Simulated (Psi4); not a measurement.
# CH3Te (SMILES C[Te]) at UBP86/def2-SVP (Cholesky decomposition, core potential, cholesky tolerance 0.001, sweep point 6)

Aim: the vertical electron affinity of CH3Te at UBP86/def2-SVP (Cholesky decomposition, core potential, cholesky tolerance 0.001, sweep point 6), from 2 runs. 

The calculation is run with Psi4 1.11.

## Step 1: The structure to begin with

CH3Te has 5 atoms, charge 0, and is taken as a doublet. SMILES: `C[Te]`. Geometry: relaxed at PBE0-D4/def2-TZVP.

Bond lengths: C1–Te2 2.136 Å, C1–H3 1.087 Å, C1–H4 1.087 Å, C1–H5 1.091 Å. Angles: Te2–C1–H3 110.1°, Te2–C1–H4 110.1°, Te2–C1–H5 106.5°, H3–C1–H4 111.4°, H3–C1–H5 109.3°, H4–C1–H5 109.3°.

## Step 2: The energy at UBP86/def2-SVP (Cholesky decomposition, core potential, cholesky tolerance 0.001, sweep point 6)

Input file job.dat:

```
memory 1600 MB

molecule {
  0 2
  C     -0.38531516    -0.08711637    -0.00264562
  Te     3.61315635     0.45013276     0.13870590
  H     -0.86322689    -1.99328312     0.59753140
  H     -1.32753260     1.32167445     1.15934698
  H     -0.94259539     0.16913049    -1.97136229
  units bohr
  symmetry c1
}

set {
  basis                def2-SVP
  reference            uks
  puream               true
  scf_type             cd
  dft_radial_points    99
  dft_spherical_points 590
  cholesky_tolerance   0.001
  maxiter              150
}

energy_value = energy("bp86")
```

Run with:

```sh
$ psi4 -i job.dat -o job.out -n 1
```

job.out (excerpt; [...] marks lines left out):

```text
[...]
    !!!  WARNING: ECP capability is in beta. Please check occupations closely.  !!!
[...]
  Running in c1 symmetry.
[...]
  Nuclear repulsion =   59.458426120944182
[...]
  Multiplicity = 2
[...]
  Nalpha       = 17
  Nbeta        = 16
[...]
    Number of basis functions: 55
[...]
   @UKS iter   1:  -307.68941115021084   -1.97125e+00   1.34350e-02 DIIS/ADIIS
[...]
   @UKS iter  16:  -308.00159368235012   -1.62611e-08   2.44621e-07 DIIS
[...]
   @S^2 Observed:                7.515834765E-01
[...]
    Orbital Energies [Eh]
    ---------------------
    Alpha Occupied:
       1A     -9.937930     2A     -6.040899     3A     -4.220948
       4A     -4.216870     5A     -4.201555     6A     -1.507841
       7A     -1.505415     8A     -1.492680     9A     -1.490995
      10A     -1.486399    11A     -0.659665    12A     -0.537226
      13A     -0.385827    14A     -0.383040    15A     -0.299014
      16A     -0.221818    17A     -0.186743
    Alpha Virtual:
      18A     -0.034913    19A      0.061114    20A      0.096009
      21A      0.101538    22A      0.202181    23A      0.264914
      24A      0.284086    25A      0.292016    26A      0.299377
[...]
  @UKS Final Energy:  -308.00159368235012
   => Energetics <=
    Nuclear Repulsion Energy =             59.4584261209441820
    One-Electron Energy =                -638.3891910142914412
    Two-Electron Energy =                 298.3448548427677451
    DFT Exchange-Correlation Energy =     -27.4156836317706087
    Empirical Dispersion Energy =           0.0000000000000000
    VV10 Nonlocal Energy =                  0.0000000000000000
    Total Energy =                       -308.0015936823501193
[...]
 Multipole Moments:
 ------------------------------------------------------------------------------------
     Multipole            Electronic (a.u.)      Nuclear  (a.u.)        Total (a.u.)
 ------------------------------------------------------------------------------------
 L = 1.  Multiply by 2.5417464519 to convert [e a0] to [Debye]
 Dipole X            :         23.3631274          -23.8319320           -0.4688046
 Dipole Y            :          3.1231065           -3.1832186           -0.0601121
 Dipole Z            :          0.9134973           -0.9477782           -0.0342809
 Magnitude           :                                                    0.4738844
[...]
```

Run time: 14 s. Hardware: 1 thread of Intel Xeon Platinum 8259CL at 2.50GHz (Skylake/Cascade Lake), shared host; peak memory 0.63 GiB.

## Step 3: The singlet anion, same level

Input file calc.inp:

```
memory 1600 mb

molecule {
  -1 1
  C     -0.38531516    -0.08711637    -0.00264562
  Te     3.61315635     0.45013276     0.13870590
  H     -0.86322689    -1.99328312     0.59753140
  H     -1.32753260     1.32167445     1.15934698
  H     -0.94259539     0.16913049    -1.97136229
  units bohr
  symmetry c1
}

set basis def2-SVP
set puream true
set scf_type cd
set dft_radial_points 99
set dft_spherical_points 590
set cholesky_tolerance 0.001

e_tot, wfn = energy('bp86', return_wfn=True)
print_variables()
```

Run with:

```sh
$ psi4 -n 1 calc.inp calc.out
```

calc.out (excerpt; [...] marks lines left out):

```text
[...]
    !!!  WARNING: ECP capability is in beta. Please check occupations closely.  !!!
[...]
  Running in c1 symmetry.
[...]
  Nuclear repulsion =   59.458426120944182
[...]
  Multiplicity = 1
[...]
  Nalpha       = 17
  Nbeta        = 17
[...]
    Number of basis functions: 55
[...]
   @RKS iter   1:  -307.58660068611158   -1.86844e+00   1.55397e-02 DIIS/ADIIS
[...]
   @RKS iter   8:  -308.05831000989474   -3.97125e-08   7.36959e-07 DIIS
[...]
    Orbital Energies [Eh]
    ---------------------
    Doubly Occupied:
       1A     -9.728411     2A     -5.755969     3A     -3.937792
       4A     -3.923109     5A     -3.923059     6A     -1.219399
       7A     -1.215660     8A     -1.213688     9A     -1.202831
      10A     -1.201218    11A     -0.440324    12A     -0.271924
      13A     -0.181238    14A     -0.176764    15A     -0.059402
      16A      0.063734    17A      0.064497
[...]
  @RKS Final Energy:  -308.05831000989474
   => Energetics <=
    Nuclear Repulsion Energy =             59.4584261209441820
    One-Electron Energy =                -646.9404632182167916
    Two-Electron Energy =                 307.0883572771755325
    DFT Exchange-Correlation Energy =     -27.6646301897976876
    Empirical Dispersion Energy =           0.0000000000000000
    VV10 Nonlocal Energy =                  0.0000000000000000
    Total Energy =                       -308.0583100098947398
[...]
 Multipole Moments:
 ------------------------------------------------------------------------------------
     Multipole            Electronic (a.u.)      Nuclear  (a.u.)        Total (a.u.)
 ------------------------------------------------------------------------------------
 L = 1.  Multiply by 2.5417464519 to convert [e a0] to [Debye]
 Dipole X            :         23.5743216          -23.8319320           -0.2576104
 Dipole Y            :          3.1509791           -3.1832186           -0.0322395
 Dipole Z            :          0.9235667           -0.9477782           -0.0242115
 Magnitude           :                                                    0.2607464
[...]
```

Wall time 6.9 s (1 thread of Intel Xeon Platinum 8259CL at 2.50GHz (Skylake/Cascade Lake), shared host); peak memory 0.63 GiB.

## Step 4: Summary of results

At UBP86/def2-SVP (Cholesky decomposition, core potential, cholesky tolerance 0.001, sweep point 6):

| quantity | value |
| --- | --- |
| doublet CH3Te: total energy | -308.00159 Eh |
| doublet CH3Te: dipole moment | 1.20 D |
| doublet CH3Te: HOMO energy (highest over α and β) | -4.81 eV |
| doublet CH3Te: LUMO energy (lowest over α and β) | -4.78 eV |
| doublet CH3Te: ⟨S²⟩ | 0.752 |
| singlet anion: total energy | -308.05831 Eh |
| singlet anion: HOMO energy | 1.76 eV |
| singlet anion: LUMO energy | 5.09 eV |
| singlet anion: HOMO–LUMO gap (to an unbound level, set by the basis) | 3.33 eV |
| vertical electron affinity (to the singlet anion) | 1.543 eV |

**Reading.** At fixed nuclei the extra electron is bound by 1.54 eV (36 kcal/mol). The HOMO (singlet anion) lies at positive energy, 1.76 eV, as semi-local functionals often give for anions; only total energies tell whether the electron is bound.
